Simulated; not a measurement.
# LiGa2F6: what a guessed cell relaxes into, part 2 of 3

The task: take a trial cell of LiGa2F6 to zero force and stress.

DFT PBE, scalar-relativistic, plane waves, PAW. The steps go on from the part before.

## 4. A loose first relaxation

The input, input.yaml:

```yaml
crystal:
  lattice:
    - [0.0, 3.84529103, 3.84529103]
    - [3.84529103, 0.0, 3.84529103]
    - [3.84529103, 3.84529103, 0.0]
  atoms:
    - { symbol: Li, position: [0.0, 0.0, 0.0] }
    - { symbol: Ga, position: [0.25, 0.25, 0.25] }
    - { symbol: Ga, position: [0.75, 0.75, 0.75] }
    - { symbol: F, position: [0.76100001, 0.23899999, 0.23899999] }
    - { symbol: F, position: [0.23899999, 0.76100001, 0.23899999] }
    - { symbol: F, position: [0.23899999, 0.76100001, 0.76100001] }
    - { symbol: F, position: [0.76100001, 0.23899999, 0.76100001] }
    - { symbol: F, position: [0.23899999, 0.23899999, 0.76100001] }
    - { symbol: F, position: [0.76100001, 0.76100001, 0.23899999] }
basis:
  ecutwfc: 420
kpoints:
  mp_grid: { grid: [4, 4, 4] }
hamiltonian:
  xc: pbe
scf:
  occupations: { method: gaussian, width: 0.1 }
  lower_state_search: "off"
output:
  forces: true
  stress: true
  eigenvalues: true
relax:
  adjacent_minimum: "off"
  f_tol: 0.04
  max_steps: 70
  cell: { stress_tol: 0.4 }
```

Started as:

```
dft run input.yaml --threads 1 --pin off --max-ram 2048MiB --backend cpu --events-out ev --progress --plain --runs-dir out
```

Standard output:

```text
Warning: RAYON_NUM_THREADS=1 ignored (pool sized by the plan → 1); use --threads N
Engine: dft, aarch64-unknown-linux-gnu
Pseudopotentials: kind: paw
Pseudopotential: Li, paw, valence charge 3, recommended cutoff 420 eV (normal), Li.paw
Pseudopotential: Ga, paw, valence charge 13, recommended cutoff 420 eV (normal), Ga.paw
Pseudopotential: F, paw, valence charge 7, recommended cutoff 420 eV (normal), F.paw
Functional definition: PBE
  parameter kappa = 0.804
  parameter beta = 0.06672455060314922
  exchange = pbe_x(kappa = kappa, mu = beta*pi^2/3)
  correlation = pbe_c(beta = beta)
Crystal: 9 atoms, lattice volume = 113.715 Å³
Basis set: ecut = 420 eV, 2229 PW (Γ), exchange–correlation on 80×80×80 points (8 copies of the dense FFT grid, shifted against one another)
Bands: 45, of which v1, the nominal top of the filled ones, is band 36 counted from 1 (35 counted from 0)
Symmetry: 48 space group operations
Space group: Fm-3m (ITA 225), of the structure as read, at distance tolerance 4.8e-5 Å
k-points: 8 of 64
Non-local potential: Li, projectors of the file, l = 0: 3, l = 1: 2, l = 2: 1
Non-local potential: Ga, projectors of the file, l = 0: 2, l = 1: 2, l = 2: 3, l = 3: 1
Non-local potential: F, projectors of the file, l = 0: 2, l = 1: 2, l = 2: 1
PAW form: soft (Blöchl's): semilocal exchange-correlation on the pseudo side does not see the compensation charge
PAW one-centre angular grid: Li, 110 points (default); XC on 64 Gauss nodes
PAW one-centre angular grid: Ga, 590 points (default); XC on 64 Gauss nodes
PAW one-centre angular grid: F, 110 points (default); XC on 64 Gauss nodes
Initial density: superposition of atomic densities (neutral atoms: chi_scale 0, normalization atom), corrected by the library's trained network
Initial wavefunctions: pseudopotential atomic-orbital guess
Functional: x = pbe(κ = 0.804, μ = 0.2195149727645171), c = pbe(β = 0.06672455060314922)
SCF iter   1: F=—  HF=-12617.837606 eV  |F-HF|=—  |Δ(HF+E_count)|=         —  Δρ=1.07e-2  dr2=1.70e-1  ethr=1.77e-3  ⟨swp⟩=5.2  Hψ=1196  notcnv=0  defer=10
preconditioner: auto → LDOS  [insulator: Δε(μ)=0.386 eV  Ē_g=15.908 eV  σ=0.100 eV  W_gap=0.80  n_scr=26 (ndim 8)  ℏωp=28.9 eV  f_vac=0.018  D(μ)=1.59/eV (n_scr^D=8)  ε∞_Penn≈4.3  β→1.0]
SCF iter   2: F=—  HF=-12617.794204 eV  |F-HF|=—  |Δ(HF+E_count)|=   4.34e-2  Δρ=5.13e-3  dr2=1.35e-2  ethr=2.40e-4  ⟨swp⟩=2.1  Hψ=596  notcnv=0  defer=16
SCF iter   3: F=—  HF=-12617.795165 eV  |F-HF|=—  |Δ(HF+E_count)|=   9.61e-4  Δρ=3.56e-3  dr2=8.92e-3  ethr=1.90e-5  ⟨swp⟩=2.0  Hψ=636  notcnv=0  defer=16
SCF iter   4: F=—  HF=-12617.792952 eV  |F-HF|=—  |Δ(HF+E_count)|=   2.21e-3  Δρ=3.23e-4  dr2=9.16e-5  ethr=1.26e-5  ⟨swp⟩=2.0  Hψ=474  notcnv=0  defer=16
SCF iter   5: F=—  HF=-12617.792877 eV  |F-HF|=—  |Δ(HF+E_count)|=   7.50e-5  Δρ=4.31e-5  dr2=9.51e-7  ethr=1.29e-7  ⟨swp⟩=2.0  Hψ=536  notcnv=0  defer=16
SCF iter   6: F=—  HF=-12617.792878 eV  |F-HF|=—  |Δ(HF+E_count)|=   2.97e-7  Δρ=1.09e-5  dr2=1.22e-7  ethr=1.41e-10  ⟨swp⟩=10.1  Hψ=1690  notcnv=0
SCF iter   7: F=-12617.792877 eV  HF=-12617.792877 eV  |F-HF|=5.26e-9  |Δ(HF+E_count)|=   1.18e-7  Δρ=2.33e-6  dr2=3.18e-9  ethr=1.41e-10  ⟨swp⟩=5.0  Hψ=1132  notcnv=0
SCF 1 converged in 7 iterations: F = -12617.792877 eV  dr2 = 3.18e-9
relax step   1: F+E_penalty+E_count = -12617.79287740 eV  Δ(F+E_penalty+E_count) = +0.000e0 eV  max|allowed force component| = 7.348e-1 eV/Å  Δτ_max = 0.0000 Å  P = -11.391 GPa  Ω = 113.715 Å³  (7 SCF iters, dr2 threshold 1.00e-7 eV, accepted)
Crystal: 9 atoms, lattice volume = 97.881 Å³
Basis set: ecut = 420 eV, 1917 PW (Γ), exchange–correlation on 80×80×80 points (8 copies of the dense FFT grid, shifted against one another)
Initial density: handed on by an earlier stage of this run
Initial wavefunctions: those handed on with the density
iter 1 solved again at ethr=4.96e-4 eV; its pass at ethr=3.10e-3 eV (dr2=3.52e-1 eV) is discarded
SCF iter   1: F=—  HF=-12619.229177 eV  |F-HF|=—  |Δ(HF+E_count)|=         —  Δρ=2.49e-2  dr2=3.52e-1  ethr=4.96e-4  ⟨swp⟩=2.2  Hψ=1585  notcnv=0  defer=1
preconditioner: auto → Resta (q_TF=auto, 2.586 Å⁻¹)  ε∞=4.4  [insulator: Δε(μ)=0.581 eV  Ē_g=16.931 eV  σ=0.100 eV  W_gap=0.90  n_scr=26 (ndim 8)  ℏωp=31.2 eV  f_vac=0.003  D(μ)=1.63/eV (n_scr^D=14)  ε∞_Penn≈4.4]
SCF iter   2: F=—  HF=-12619.118053 eV  |F-HF|=—  |Δ(HF+E_count)|=   1.11e-1  Δρ=1.09e-2  dr2=8.20e-2  ethr=4.96e-4  ⟨swp⟩=2.2  Hψ=656  notcnv=0
SCF iter   3: F=—  HF=-12619.085005 eV  |F-HF|=—  |Δ(HF+E_count)|=   3.30e-2  Δρ=2.79e-3  dr2=9.07e-3  ethr=1.15e-4  ⟨swp⟩=2.0  Hψ=662  notcnv=0
SCF iter   4: F=—  HF=-12619.080490 eV  |F-HF|=—  |Δ(HF+E_count)|=   4.52e-3  Δρ=1.14e-3  dr2=1.10e-3  ethr=1.28e-5  ⟨swp⟩=2.0  Hψ=656  notcnv=0  defer=2
SCF iter   5: F=—  HF=-12619.080688 eV  |F-HF|=—  |Δ(HF+E_count)|=   1.98e-4  Δρ=2.54e-4  dr2=6.60e-5  ethr=1.55e-6  ⟨swp⟩=2.0  Hψ=588  notcnv=0  defer=2
SCF iter   6: F=—  HF=-12619.080713 eV  |F-HF|=—  |Δ(HF+E_count)|=   2.49e-5  Δρ=7.27e-5  dr2=4.11e-6  ethr=9.29e-8  ⟨swp⟩=2.0  Hψ=617  notcnv=0  defer=2
SCF iter   7: F=-12619.080717 eV  HF=-12619.080716 eV  |F-HF|=3.40e-7  |Δ(HF+E_count)|=   3.87e-6  Δρ=1.65e-5  dr2=3.02e-7  ethr=1.27e-9  ⟨swp⟩=7.5  Hψ=1576  notcnv=0
SCF 2 converged in 7 iterations: F = -12619.080717 eV  dr2 = 3.02e-7
relax step   2: F+E_penalty+E_count = -12619.08071671 eV  Δ(F+E_penalty+E_count) = -1.288e0 eV  max|allowed force component| = 7.971e-2 eV/Å  Δτ_max = 0.0983 Å  P = -7.831 GPa  Ω = 97.881 Å³  energy of the carried Pulay correction = +7.382e-2 eV  (7 SCF iters, dr2 threshold 9.00e-7 eV, accepted)
Crystal: 9 atoms, lattice volume = 84.047 Å³
Basis set: ecut = 420 eV, 1639 PW (Γ), exchange–correlation on 80×80×80 points (8 copies of the dense FFT grid, shifted against one another)
iter 1 solved again at ethr=4.10e-4 eV; its pass at ethr=3.10e-3 eV (dr2=2.91e-1 eV) is discarded
SCF iter   1: F=—  HF=-12619.406160 eV  |F-HF|=—  |Δ(HF+E_count)|=         —  Δρ=1.97e-2  dr2=2.89e-1  ethr=4.10e-4  ⟨swp⟩=1.6  Hψ=1663  notcnv=0
preconditioner: auto → Resta (q_TF=auto, 2.653 Å⁻¹)  ε∞=4.5  [insulator: Δε(μ)=0.801 eV  Ē_g=18.002 eV  σ=0.100 eV  W_gap=0.86  n_scr=26 (ndim 8)  ℏωp=33.6 eV  f_vac=0.000  D(μ)=1.54/eV (n_scr^D=14)  ε∞_Penn≈4.5]
SCF iter   2: F=—  HF=-12619.308898 eV  |F-HF|=—  |Δ(HF+E_count)|=   9.73e-2  Δρ=8.77e-3  dr2=7.68e-2  ethr=4.07e-4  ⟨swp⟩=2.0  Hψ=657  notcnv=0
SCF iter   3: F=—  HF=-12619.276368 eV  |F-HF|=—  |Δ(HF+E_count)|=   3.25e-2  Δρ=3.09e-3  dr2=1.16e-2  ethr=1.08e-4  ⟨swp⟩=2.0  Hψ=662  notcnv=0
SCF iter   4: F=—  HF=-12619.270889 eV  |F-HF|=—  |Δ(HF+E_count)|=   5.48e-3  Δρ=1.32e-3  dr2=9.37e-4  ethr=1.64e-5  ⟨swp⟩=2.0  Hψ=664  notcnv=0
SCF iter   5: F=—  HF=-12619.271243 eV  |F-HF|=—  |Δ(HF+E_count)|=   3.54e-4  Δρ=1.72e-4  dr2=2.09e-5  ethr=1.32e-6  ⟨swp⟩=2.0  Hψ=596  notcnv=0
SCF iter   6: F=—  HF=-12619.271285 eV  |F-HF|=—  |Δ(HF+E_count)|=   4.24e-5  Δρ=6.11e-5  dr2=2.30e-6  ethr=2.95e-8  ⟨swp⟩=2.0  Hψ=636  notcnv=0
SCF iter   7: F=-12619.271287 eV  HF=-12619.271287 eV  |F-HF|=1.54e-7  |Δ(HF+E_count)|=   1.86e-6  Δρ=1.77e-5  dr2=2.12e-7  ethr=1.27e-9  ⟨swp⟩=6.8  Hψ=1516  notcnv=0
SCF 3 converged in 7 iterations: F = -12619.271287 eV  dr2 = 2.12e-7
relax step   3: F+E_penalty+E_count = -12619.27128724 eV  Δ(F+E_penalty+E_count) = -1.906e-1 eV  max|allowed force component| = 8.056e-1 eV/Å  Δτ_max = 0.0533 Å  P = +4.477 GPa  Ω = 84.047 Å³  energy of the carried Pulay correction = +1.480e-1 eV  (7 SCF iters, dr2 threshold 9.00e-7 eV, accepted)
[... 11 lines left out ...]
relax step   4: F+E_penalty+E_count = -12619.38730329 eV  Δ(F+E_penalty+E_count) = -1.160e-1 eV  max|allowed force component| = 9.186e-2 eV/Å  Δτ_max = 0.0515 Å  P = -0.862 GPa  Ω = 88.996 Å³  energy of the carried Pulay correction = +1.203e-1 eV  (6 SCF iters, dr2 threshold 9.00e-7 eV, accepted)
[... 12 lines left out ...]
relax step   5: F+E_penalty+E_count = -12619.39576137 eV  Δ(F+E_penalty+E_count) = -8.458e-3 eV  max|allowed force component| = 1.010e-2 eV/Å  Δτ_max = 0.0056 Å  P = -0.126 GPa  Ω = 88.197 Å³  energy of the carried Pulay correction = +1.247e-1 eV  (6 SCF iters, dr2 threshold 9.00e-7 eV, accepted)
[... 11 lines left out ...]
relax step   6: F+E_penalty+E_count = -12619.36138568 eV  Δ(F+E_penalty+E_count) = +3.438e-2 eV  max|allowed force component| = 1.044e-2 eV/Å  Δτ_max = 0.0000 Å  P = -0.981 GPa  Ω = 88.197 Å³  stress off target by 9.81e-1 GPa  SCF on the basis re-selected at this cell (its energy is not comparable with the rows above)  (6 SCF iters)
[... 13 lines left out ...]
relax step   7: F+E_penalty+E_count = -12619.36916995 eV  Δ(F+E_penalty+E_count) = -7.784e-3 eV  max|allowed force component| = 4.365e-3 eV/Å  Δτ_max = 0.0015 Å  P = +0.103 GPa  Ω = 87.287 Å³  energy of the carried Pulay correction = +5.204e-3 eV  (6 SCF iters, dr2 threshold 9.00e-7 eV, accepted)
iter 1 solved again at ethr=7.03e-9 eV; its pass at ethr=3.10e-3 eV (dr2=4.99e-6 eV) is discarded
SCF iter   1: F=—  HF=-12619.362922 eV  |F-HF|=—  |Δ(HF+E_count)|=         —  Δρ=1.64e-4  dr2=3.43e-6  ethr=7.03e-9  ⟨swp⟩=3.4  Hψ=2380  notcnv=0
preconditioner: auto → Resta (q_TF=auto, 2.636 Å⁻¹)  ε∞=4.5  [insulator: Δε(μ)=0.747 eV  Ē_g=17.617 eV  σ=0.100 eV  W_gap=0.85  n_scr=26 (ndim 8)  ℏωp=33.0 eV  f_vac=0.003  D(μ)=1.44/eV (n_scr^D=8)  ε∞_Penn≈4.5]
SCF iter   2: F=—  HF=-12619.362983 eV  |F-HF|=—  |Δ(HF+E_count)|=   6.08e-5  Δρ=7.38e-5  dr2=6.62e-7  ethr=4.82e-9  ⟨swp⟩=2.0  Hψ=644  notcnv=0
SCF iter   3: F=—  HF=-12619.362984 eV  |F-HF|=—  |Δ(HF+E_count)|=   6.67e-7  Δρ=1.50e-5  dr2=4.30e-8  ethr=9.33e-10  ⟨swp⟩=2.0  Hψ=510  notcnv=0
SCF iter   4: F=—  HF=-12619.362984 eV  |F-HF|=—  |Δ(HF+E_count)|=   3.11e-8  Δρ=3.51e-6  dr2=4.99e-9  ethr=6.06e-11  ⟨swp⟩=2.0  Hψ=539  notcnv=0
iter 5 did not close the SCF: its close was put off for the readings that it lacked (scf_convergence_deferred on its scf_iter line)
SCF iter   5: F=-12619.362984 eV  HF=-12619.362984 eV  |F-HF|=3.02e-10  |Δ(HF+E_count)|=   5.45e-9  Δρ=6.56e-7  dr2=3.39e-10  ethr=7.03e-12  ⟨swp⟩=2.0  Hψ=519  notcnv=0
SCF iter   6: F=-12619.362984 eV  HF=-12619.362984 eV  |F-HF|=7.28e-12  |Δ(HF+E_count)|=  3.67e-10  Δρ=1.38e-7  dr2=2.18e-11  ethr=1.00e-12  ⟨swp⟩=4.0  Hψ=1263  notcnv=0
SCF 8 converged in 6 iterations: F = -12619.362984 eV  dr2 = 2.18e-11
relax step   8: F+E_penalty+E_count = -12619.36298370 eV  Δ(F+E_penalty+E_count) = +6.186e-3 eV  max|allowed force component| = 4.484e-3 eV/Å  Δτ_max = 0.0000 Å  P = -0.000 GPa  Ω = 87.287 Å³  stress off target by 1.66e-4 GPa  SCF on the basis re-selected at this cell (its energy is not comparable with the rows above)  (6 SCF iters)
basis re-selected at this cell: Δ(F+E_penalty+E_count) = +6.186e-3 eV, ΔP = -0.103 GPa vs the last step (what re-selecting the basis moved, of the pressure what is left beyond the Pulay correction that the steps carried, after the strain that the cell walked since its last selection, with what the two solves' SCF thresholds leave and, on support functions, any second-order correction that the steps lacked; it is no measure of the basis error at this ecutwfc). This SCF's stress stands 1.66e-4 GPa from its target on what of the cell is left free (relax.cell.stress_tol is 4.00e-1 GPa) and its largest allowed force component is 4.48e-3 eV/Å (relax.f_tol is 4.00e-2 eV/Å): within both
SCF converged after 6 iterations
Free energy (F): -12619.362984 eV
Harris-Foulkes:  -12619.362984 eV  (|F-HF|=7.28e-12)
Internal energy: -12619.355805 eV  (E = F + TS)
E sigma→0 (E₀):  -12619.359394 eV
Entropy (-TS):   -0.007179 eV (-0.798 meV/atom)
Fermi energy:    6.563596 eV
--- Per-component energies (eV) ---
  E_band       = -315.756230
  E_kinetic    = 1486.725782
  E_local      = -6255.150742  (includes V_loc(G=0)·N_el)
  E_nonlocal   = 1269.664167
  E_hartree    = 2588.127791
  E_xc         = -620.575289
  E_vxc        = -734.715767  (∫ρ·V_xc dr)
  E_paw        = -5216.762977  (= ΣΔE_a)
  E_vpaw       = -1258.546988  (= ΣTr[D̂ρ^β])
  E_aug_tail   = 0.011928  (compensation charges beyond the density's cutoff)
  E_ewald      = -5871.396465
  E_smearing   = -0.007179  (= −TS)
  E_closure    = -0.000000  (closes the sum)
  Σ components = -12619.362984   (vs F -12619.362984, Δ=0.00e0)
--- Forces (eV/Å), atoms counted from 1 ---
  atom   1  Li     0.00000000    -0.00000000     0.00000000
  atom   2  Ga    -0.00000000    -0.00000000    -0.00000000
  atom   3  Ga     0.00000000     0.00000000     0.00000000
  atom   4  F      0.00448358    -0.00000000    -0.00000000
  atom   5  F      0.00000000     0.00448358     0.00000000
  atom   6  F     -0.00448358     0.00000000    -0.00000000
  atom   7  F      0.00000000    -0.00448358    -0.00000000
  atom   8  F      0.00000000     0.00000000     0.00448358
  atom   9  F     -0.00000000    -0.00000000    -0.00448358
  max |Σ_I F_I| component: 6.07e-18 eV/Å
--- Stress (GPa, compression-positive) ---
       -0.000166      -0.000000      -0.000000
       -0.000000      -0.000166      -0.000000
       -0.000000      -0.000000      -0.000166
  P = ⅓ Tr σ = -0.0002 GPa (-0.002 kbar)
--- Band table (eV; the first three rows and the last of 8) ---
  k-point 0: bands = ["-35.1741", "-16.4340", "-15.3572", "-15.3572", "-15.3572", "-14.8289", "-14.8289", "-8.5540", "-8.5540", "-8.5310", "-8.5310", "-8.5310", "-8.5137", "-8.5137", "-8.4949", "-8.4949", "-8.4949", "0.4622", "0.4622", "0.4622", "1.1328", "1.1328", "1.1328", "1.2394", "3.2850", "3.6556", "3.6556", "3.6556", "4.4546", "4.6862", "4.6862", "4.6862", "4.7261", "4.7261", "4.7261", "5.0335", "5.0335", "14.3853", "14.3853", "14.3853", "15.7851", "15.7851", "15.7851", "18.0550", "18.0550"]
  k-point 1: bands = ["-35.1740", "-16.2855", "-15.5170", "-15.2844", "-15.2844", "-14.9100", "-14.9100", "-8.5602", "-8.5602", "-8.5403", "-8.5340", "-8.5340", "-8.5322", "-8.5322", "-8.5170", "-8.5075", "-8.5075", "0.1229", "0.5149", "0.8355", "0.8355", "1.4679", "1.4679", "1.5545", "3.2285", "3.3871", "3.3871", "3.7972", "4.2907", "4.2907", "4.5247", "4.7048", "4.7048", "4.9011", "4.9011", "5.5590", "5.5977", "13.1525", "14.1296", "14.1296", "14.2033", "14.7158", "14.7158", "19.9017", "19.9017"]
  k-point 2: bands = ["-35.1739", "-15.9767", "-15.8372", "-15.1201", "-15.1201", "-15.0825", "-15.0825", "-8.5635", "-8.5635", "-8.5633", "-8.5633", "-8.5446", "-8.5439", "-8.5234", "-8.5234", "-8.5234", "-8.5234", "-0.0545", "0.0273", "1.5841", "1.5841", "1.6191", "1.6191", "2.0995", "2.6880", "3.3054", "3.3054", "3.4061", "3.4061", "4.1437", "4.1588", "4.7427", "4.7427", "4.8220", "4.8220", "6.7996", "6.8242", "12.1674", "12.1834", "13.9917", "13.9917", "14.0298", "14.0298", "22.3966", "22.5006"]
  k-point 7: bands = ["-35.1739", "-15.7835", "-15.6593", "-15.4378", "-15.4378", "-14.9712", "-14.9479", "-8.5881", "-8.5881", "-8.5643", "-8.5643", "-8.5461", "-8.5456", "-8.5325", "-8.5316", "-8.5230", "-8.5230", "-0.2676", "-0.2676", "1.9223", "2.2518", "2.3083", "2.3083", "2.4905", "2.4905", "2.9225", "2.9953", "2.9999", "3.2606", "4.1405", "4.1405", "4.2093", "4.2093", "4.7022", "4.7886", "7.4445", "7.4445", "11.6501", "11.6838", "13.4989", "13.4989", "14.1220", "14.1257", "21.3855", "21.3855"]
--- Relaxed structure (6 steps of the walk, 6 accepted, 2 SCFs on fresh bases) ---
  F+E_penalty+E_count = -12619.36298370 eV   max|allowed force component| = 4.484e-3 eV/Å   (the final SCF, on the basis selected at the relaxed cell)
  cell:  # Å, volume = 87.2874 Å³
    - [1.528611802841887e-34, 3.520792739890441, 3.520792739890441]
    - [3.520792739890441, 2.152794664601065e-33, 3.520792739890441]
    - [3.520792739890441, 3.520792739890441, 5.222756333717978e-34]
  atoms:
    - { symbol: Li, position: [2.0426132492544285e-18, -9.398527220495833e-19, -6.641625902483719e-19] }
    - { symbol: Ga, position: [0.25000000000000006, 0.25000000000000006, 0.25000000000000006] }
    - { symbol: Ga, position: [0.75, 0.75, 0.75] }
    - { symbol: F, position: [0.7470555666286078, 0.2529444333713921, 0.25294443337139216] }
    - { symbol: F, position: [0.2529444333713921, 0.7470555666286078, 0.25294443337139216] }
    - { symbol: F, position: [0.25294443337139205, 0.747055566628608, 0.7470555666286081] }
    - { symbol: F, position: [0.747055566628608, 0.25294443337139205, 0.7470555666286081] }
    - { symbol: F, position: [0.2529444333713921, 0.2529444333713921, 0.7470555666286078] }
    - { symbol: F, position: [0.747055566628608, 0.747055566628608, 0.25294443337139205] }
```

Run time: 39 s. Hardware: 1 thread of Arm Neoverse N1, shared host; peak memory 0.39 GiB.

Relaxation path:

| step | energy from step 1 (eV/cell) | largest force component (eV/Å) | pressure (GPa) | volume (Å³) |
| --- | --- | --- | --- | --- |
| 1 | 0.0000 | 0.7348 | -11.39 | 113.71 |
| 2 | -1.2878 | 0.0797 | -7.83 | 97.88 |
| 3 | -1.4784 | 0.8056 | 4.48 | 84.05 |
| 4 | -1.5944 | 0.0919 | -0.86 | 89.00 |
| 5 | -1.6029 | 0.0101 | -0.13 | 88.20 |
| 6 | -1.5685 | 0.0104 | -0.98 | 88.20 |
| 7 | -1.5763 | 0.0044 | 0.10 | 87.29 |
| 8 | -1.5701 | 0.0045 | 0.00 | 87.29 |

Step 1 is the start. Steps 6, 8 each repeat the geometry before them on a plane-wave basis chosen anew, so the energy can jump there without any move.

Lengths and angles in the start's conventional setting:

|  | before | after | change |
| --- | --- | --- | --- |
| a (Å) | 7.691 | 7.042 | -8.4 % |
| b (Å) | 7.691 | 7.042 | -8.4 % |
| c (Å) | 7.691 | 7.042 | -8.4 % |
| volume (Å³/atom) | 12.63 | 9.70 | -23.2 % |
| shortest distance (Å) | 1.838 | 1.781 | -3.1 % |
| space group (0.01 Å) | Fm-3m | Fm-3m | same |

Forces and stress were held to the start's 48 operations: a distortion of lower symmetry was not tested.

## 5. Spin check on a coarse mesh

The input, input.yaml:

```yaml
crystal:
  lattice:
    - [0.0, 3.5207927399, 3.5207927399]
    - [3.5207927399, 0.0, 3.5207927399]
    - [3.5207927399, 3.5207927399, 0.0]
  atoms:
    - { symbol: Li, position: [0.0, 0.0, 0.0] }
    - { symbol: Ga, position: [0.25, 0.25, 0.25] }
    - { symbol: Ga, position: [0.75, 0.75, 0.75] }
    - { symbol: F, position: [0.7470555666, 0.2529444334, 0.2529444334], spin: 1.0 }
    - { symbol: F, position: [0.2529444334, 0.7470555666, 0.2529444334], spin: 1.0 }
    - { symbol: F, position: [0.2529444334, 0.7470555666, 0.7470555666], spin: 1.0 }
    - { symbol: F, position: [0.7470555666, 0.2529444334, 0.7470555666], spin: 1.0 }
    - { symbol: F, position: [0.2529444334, 0.2529444334, 0.7470555666], spin: 1.0 }
    - { symbol: F, position: [0.7470555666, 0.7470555666, 0.2529444334], spin: 1.0 }
basis:
  ecutwfc: 420
kpoints:
  mp_grid: { grid: [4, 4, 4] }
hamiltonian:
  xc: pbe
scf:
  occupations: { method: gaussian, width: 0.1 }
  lower_state_search: "off"
output:
  forces: true
  stress: true
  eigenvalues: true
  populations: true
magnetization:
  spin_polarized: true
```

Started as:

```
dft run input.yaml --threads 1 --pin off --max-ram 2048MiB --backend cpu --events-out ev --progress --plain --runs-dir out
```

Standard output, cut to the lines that bear on the results:

```text
[...]
SCF converged after 16 iterations
Magnetization: -0.0000 μB (35.5000 up, 35.5000 down)
Absolute magnetization: 0.0000 μB (∫|ρ↑−ρ↓|, with the PAW one-centre terms)
Spin contamination: 0.0000 ħ² per cell (⟨S²⟩ above its minimum at these occupations)
[...]
Free energy (F): -12619.362984 eV
[...]
E sigma→0 (E₀):  -12619.359394 eV
Entropy (-TS):   -0.007179 eV (-0.798 meV/atom)
Fermi energy:    6.563591 eV
[...]
--- Band table (eV; the first three rows and the last of 16) ---
[...]
--- Löwdin populations: 9 sites ---
  site symbol       q [e]    m [muB]
     0     Li      2.2291     0.0000
     1     Ga     12.0151    -0.0000
     2     Ga     12.0151    -0.0000
     3      F      7.4253    -0.0000
     4      F      7.4253    -0.0000
     5      F      7.4253    -0.0000
     6      F      7.4253    -0.0000
     7      F      7.4253    -0.0000
     8      F      7.4253    -0.0000
  spilling = 0.002660 (of n_electrons = 71.000000)
```

Run time: 14 s. Hardware: 1 thread of Arm Neoverse N1, shared host; peak memory 0.36 GiB.

By site:

| atom | Löwdin electrons |
| --- | --- |
| Li1 | 2.23 |
| Ga2 | 12.02 |
| Ga3 | 12.02 |
| F4 | 7.43 |
| F5 | 7.43 |
| F6 | 7.43 |
| F7 | 7.43 |
| F8 | 7.43 |
| F9 | 7.43 |

The Löwdin counts miss 0.19 of the 71 electrons, which the atomic orbitals do not span, so they are no charges.

The same cell is solved with trial moments on F. The largest site moment that stays is 0.00 μB and the cell's total 0.00 μB. The workflow keeps spin only above 0.25 μB on a site, so the next run goes without spin.

(Continued in part 3 of 3.)
